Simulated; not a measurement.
# Nb2As: one candidate structure, part 4 of 4

Aim: relax Nb2As from this start, Cu2Sb type (P4/nmm, No. 129), and see where it ends.

DFT PBE, scalar-relativistic, plane waves, PAW.

**5. Variant: occupations.method fermi_dirac, occupations.width 0.005**

Input file input.yaml:

```yaml
crystal:
  lattice:
    - [3.8008675777, 0.0, 0.0]
    - [0.0, 3.8008675777, 0.0]
    - [0.0, 0.0, 7.1765972315]
  atoms:
    - { symbol: Nb, position: [0.0, 0.0, 0.0] }
    - { symbol: Nb, position: [0.5, 0.5, 0.0] }
    - { symbol: Nb, position: [0.0, 0.5, 0.3513232539] }
    - { symbol: Nb, position: [0.5, 0.0, 0.6486767461] }
    - { symbol: As, position: [0.0, 0.5, 0.7209833384] }
    - { symbol: As, position: [0.5, 0.0, 0.2790166616] }
basis:
  ecutwfc: 420
kpoints:
  mp_grid: { grid: [10, 10, 6] }
hamiltonian:
  xc: pbe
scf:
  occupations: { method: fermi_dirac, width: 0.005 }
output:
  forces: true
  eigenvalues: true
  stress: true
```

The run is started by

```console
> dft run input.yaml --threads 1 --pin off --max-ram 2560MiB --backend cpu --events-out ev --progress --plain --runs-dir out
```

The log of the run, cut to the lines that bear on the results:

```text
Warning: RAYON_NUM_THREADS=1 ignored (pool sized by the plan → 1); use --threads N
[...]
Pseudopotentials: kind: paw
Pseudopotential: Nb, paw, valence charge 13, recommended cutoff 420 eV (normal), Nb.paw
Pseudopotential: As, paw, valence charge 15, recommended cutoff 420 eV (normal), As.paw
Functional definition: PBE
[...]
Crystal: 6 atoms, lattice volume = 103.677 Å³
[...]
  atom   3  Nb     0.00000000     0.00000000    -0.02417577
  atom   4  Nb     0.00000000     0.00000000     0.02417577
  atom   5  As     0.00000000     0.00000000     0.02137880
  atom   6  As     0.00000000     0.00000000    -0.02137880
[...]
--- Stress (GPa, compression-positive) ---
        0.035688       0.000000       0.000000
        0.000000       0.035688       0.000000
        0.000000       0.000000      -0.128744
  P = ⅓ Tr σ = -0.0191 GPa (-0.191 kbar)
--- Band table (eV; the first three rows and the last of 84) ---
[...]
```

Wall time 23 s (1 thread of Arm Neoverse V1, shared host); peak memory 0.56 GiB.

| run | ending | energy change | pressure (GPa) | gap (eV) | force (eV/Å) | cycles | time |
| --- | --- | --- | --- | --- | --- | --- | --- |
| step 4 | converged | 0 | 0.0 | 0.00 | 0.00 | - | 2.6 min |
| variant | converged | -0.2 meV/atom (σ→0) | 0.0 | 0.00 | 0.02 | 7 | 23 s |

Changing the smearing moves the energy by -0.2 meV/atom (σ→0 values), and the largest force goes from 0.00 to 0.02 eV/Å.

**6. Results**

What follows sums up all 4 parts. Changes of volume or cell count from the first structure of part 1.

Formation energies count from the elements, computed with the same settings in runs not shown here.

```
                          quantity                                                                      value
                              cell  a = 3.801 Å, b = 3.801 Å, c = 7.177 Å, α = 90.00°, β = 90.00°, γ = 90.00°
                       space group                                                           P4/nmm (No. 129)
                            volume                                                              17.28 Å³/atom
                   gap on the mesh                                                               none (metal)
formation energy from the elements                                                             -0.428 eV/atom
```

**Reading.** The space group stayed P4/nmm, and from the first guess the volume went from 16.20 to 17.28 Å³/atom. With -0.43 eV/atom it lies under the elements, which doesn't yet make it stable against other compounds of them.
